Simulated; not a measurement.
# GeBr: from a guess to a relaxed structure, part 2 of 2

Aim: relax a trial structure of GeBr and see where it ends.

DFT PBE, scalar-relativistic, plane waves, PAW.

## 4. Relaxation on the finer mesh

The end of the coarse run is made exact in the group found at a tolerance of 0.06 Å and reduced to its primitive cell.

Input file input.yaml:

```yaml
crystal:
  lattice:
    - [0.0, 3.0344719983, 3.0344719983]
    - [3.0344719983, 0.0, 3.0344719983]
    - [3.0344719983, 3.0344719983, 0.0]
  atoms:
    - { symbol: Ge, position: [0.0, 0.0, 0.0] }
    - { symbol: Br, position: [0.5, 0.5, 0.5] }
basis:
  ecutwfc: 420
kpoints:
  mp_grid: { grid: [16, 16, 16] }
hamiltonian:
  xc: pbe
scf:
  occupations: { method: gaussian, width: 0.1 }
output:
  forces: true
  stress: true
  eigenvalues: true
relax:
  adjacent_minimum: "off"
  f_tol: 0.01
  max_steps: 80
  cell: { stress_tol: 0.05 }
```

Run with:

```console
dft run input.yaml --threads 1 --pin off --max-ram 2560MiB --backend cpu --events-out ev --progress --plain --runs-dir out
```

Log (excerpt; [...] marks lines left out):

```text
Warning: RAYON_NUM_THREADS=1 ignored (pool sized by the plan → 1); use --threads N
[...]
Pseudopotentials: kind: paw
Pseudopotential: Ge, paw, valence charge 14, recommended cutoff 420 eV (normal), Ge.paw
Pseudopotential: Br, paw, valence charge 7, recommended cutoff 420 eV (normal), Br.paw
Functional definition: PBE
[...]
Crystal: 2 atoms, lattice volume = 55.883 Å³
Basis set: ecut = 420 eV, 1067 PW (Γ), exchange–correlation on 60×60×60 points (8 copies of the dense FFT grid, shifted against one another)
Bands: 15, of which v1, the nominal top of the filled ones, is band 11 counted from 1 (10 counted from 0)
Symmetry: 48 space group operations
Space group: Fm-3m (ITA 225), of the structure as read, at distance tolerance 3.8e-5 Å
k-points: 145 of 4096
[...]
SCF iter   1: F=—  HF=-7077.682547 eV  |F-HF|=—  |Δ(HF+E_count)|=         —  Δρ=2.35e-3  dr2=5.44e-3  ethr=1.77e-3  ⟨swp⟩=6.2  Hψ=11712  notcnv=0
[...]
--- Stress (GPa, compression-positive) ---
       -0.024176       0.000000       0.000000
        0.000000      -0.024176       0.000000
        0.000000       0.000000      -0.024176
  P = ⅓ Tr σ = -0.0242 GPa (-0.242 kbar)
--- Band table (eV; the first three rows and the last of 145) ---
  k-point 0: bands = ["-19.0819", "-19.0819", "-19.0816", "-19.0816", "-19.0816", "-10.2335", "-1.2286", "2.4219", "2.4219", "2.4219", "8.8472", "8.8472", "8.8472", "12.0484", "12.0484"]
[...]
--- Relaxed structure (2 steps of the walk, 2 accepted, 1 SCFs on fresh bases) ---
  F+E_penalty+E_count = -7077.68112067 eV   max|allowed force component| = 4.142e-30 eV/Å   (the final SCF, on the basis selected at the relaxed cell)
  cell:  # Å, volume = 55.3848 Å³
    - [-3.956902909983315e-35, 3.025427456847471, 3.025427456847471]
    - [3.025427456847471, -3.8215290246716924e-35, 3.025427456847471]
    - [3.025427456847471, 3.025427456847471, -1.40921689353552e-35]
  atoms:
    - { symbol: Ge, position: [1.5338189647303756e-34, -1.5867092738590092e-34, -7.40464327800871e-35] }
    - { symbol: Br, position: [0.5, 0.5, 0.5] }
```

It took 38 s on 1 thread of Intel Xeon at 2.50GHz (Skylake/Cascade Lake), shared host; peak memory 0.45 GiB.

Relaxation path:

| step | energy from step 1 (eV/cell) | largest force component (eV/Å) | pressure (GPa) | volume (Å³) |
| --- | --- | --- | --- | --- |
| 1 | 0.0000 | 0.0000 | -0.32 | 55.88 |
| 2 | -0.0006 | 0.0000 | -0.02 | 55.38 |
| 3 | -0.0005 | 0.0000 | -0.02 | 55.38 |

Step 1 is the start. Step 3 repeats the geometry before it on a plane-wave basis chosen anew for that cell, so its energy need not be comparable with the rows above.

Lengths and angles in the start's conventional setting:

|  | before | after | change |
| --- | --- | --- | --- |
| a (Å) | 6.069 | 6.051 | -0.3 % |
| b (Å) | 6.069 | 6.051 | -0.3 % |
| c (Å) | 6.069 | 6.051 | -0.3 % |
| volume (Å³/atom) | 27.94 | 27.69 | -0.9 % |
| shortest distance (Å) | 3.034 | 3.025 | -0.3 % |
| space group (0.01 Å) | Fm-3m | Fm-3m | same |

The run keeps the 48 symmetry operations of the start, so it could not have lowered the symmetry.

## 5. The same system, input altered

Input file input.yaml:

```yaml
crystal:
  lattice:
    - [0.0, 2.11779922, 2.11779922]
    - [2.11779922, 0.0, 2.11779922]
    - [2.11779922, 2.11779922, 0.0]
  atoms:
    - { symbol: Ge, position: [0.0, 0.0, 0.0] }
    - { symbol: Br, position: [0.5, 0.5, 0.5] }
basis:
  ecutwfc: 420
kpoints:
  mp_grid: { grid: [16, 16, 16] }
hamiltonian:
  xc: pbe
scf:
  occupations: { method: gaussian, width: 0.1 }
  max_iter: 60
output:
  forces: true
  eigenvalues: true
  stress: true
```

Run with:

```console
dft run input.yaml --threads 1 --pin off --max-ram 2560MiB --backend cpu --events-out ev --progress --plain --runs-dir out
```

Log (excerpt; [...] marks lines left out):

```text
Warning: RAYON_NUM_THREADS=1 ignored (pool sized by the plan → 1); use --threads N
[...]
[... 4 set-up lines as earlier in the session ...]
[...]
Crystal: 2 atoms, lattice volume = 18.997 Å³
Basis set: ecut = 420 eV, 339 PW (Γ), exchange–correlation on 48×48×48 points (8 copies of the dense FFT grid, shifted against one another)
Bands: 15, of which v1, the nominal top of the filled ones, is band 11 counted from 1 (10 counted from 0)
[... 1 set-up line as earlier in the session ...]
Space group: Fm-3m (ITA 225), of the structure as read, at distance tolerance 2.7e-5 Å
k-points: 145 of 4096
[...]
SCF iter   1: F=—  HF=-7063.250599 eV  |F-HF|=—  |Δ(HF+E_count)|=         —  Δρ=2.00e-2  dr2=6.22e-2  ethr=1.77e-3  ⟨swp⟩=6.9  Hψ=12881  notcnv=0
[...]
SCF iter   6: F=-7063.233631 eV  HF=-7063.233631 eV  |F-HF|=6.70e-8  |Δ(HF+E_count)|=   2.16e-7  Δρ=1.23e-5  dr2=3.03e-8  ethr=4.76e-10  ⟨swp⟩=9.0  Hψ=11832  notcnv=0
[...]
SCF converged after 6 iterations
Free energy (F): -7063.233631 eV
[...]
E sigma→0 (E₀):  -7063.232213 eV
Entropy (-TS):   -0.002836 eV (-1.418 meV/atom)
Fermi energy:    27.092771 eV
[...]
--- Forces (eV/Å), atoms counted from 1 ---
  atom   1  Ge    -0.00000000     0.00000000    -0.00000000
  atom   2  Br     0.00000000    -0.00000000    -0.00000000
[...]
--- Stress (GPa, compression-positive) ---
      325.096628      -0.000000      -0.000000
       -0.000000     325.096628      -0.000000
       -0.000000      -0.000000     325.096628
  P = ⅓ Tr σ = 325.0966 GPa (3250.966 kbar)
--- Band table (eV; the first three rows and the last of 145) ---
  k-point 0: bands = ["-0.5941", "-0.0892", "-0.0892", "-0.0073", "-0.0073", "-0.0073", "19.6778", "19.6778", "19.6778", "26.4078", "29.9623", "29.9623", "29.9623", "33.6952", "33.7507"]
[...]
```

Run time: 5.5 s. Hardware: 1 thread of Intel Xeon at 2.50GHz (Skylake/Cascade Lake), shared host; peak memory 0.34 GiB.

## 6. Checking the result

This run ends as converged. It gives a pressure of 325 GPa, far from the sound run.

All distances are much too short, so cores begin to overlap. The shortest distance in the input is 2.12 Å, between atoms 1 (Ge) and 2 (Br).

The cure: restore the intended size.

```csv
run,ending,energy change,pressure (GPa),gap (eV),force (eV/Å),cycles,time
step 4,converged,0,0.0,0.00,0.00,-,38 s
altered,converged,+7.22 eV/atom,325.1,0.00,0.00,6,5.5 s
```

Changing the structure moves the energy by +7.22 eV/atom, and the pressure goes from 0.0 to 325.1 GPa.

## 7. Results

This closing draws on all 2 parts. Changes of volume or cell count from the first structure of part 1.

```
                              quantity                                                                      value
symmetry at the end (tolerance 0.05 Å)                                                space group Fm-3m (No. 225)
                     conventional cell  a = 6.051 Å, b = 6.051 Å, c = 6.051 Å, α = 90.00°, β = 90.00°, γ = 90.00°
                                volume                                                              27.69 Å³/atom
              energy over the elements                                                              +0.24 eV/atom
                       gap on the mesh                                                               none (metal)
```

**Reading.** The space group Fm-3m (No. 225) is kept, and the volume per atom grows by 10.8 % from the first guess. With a positive formation energy it can't be a ground state. No finished test with a distortion of lower symmetry is shown, so the end may be a saddle point. Spin polarisation is off in the runs that give these values; a magnetic solution could lie lower.
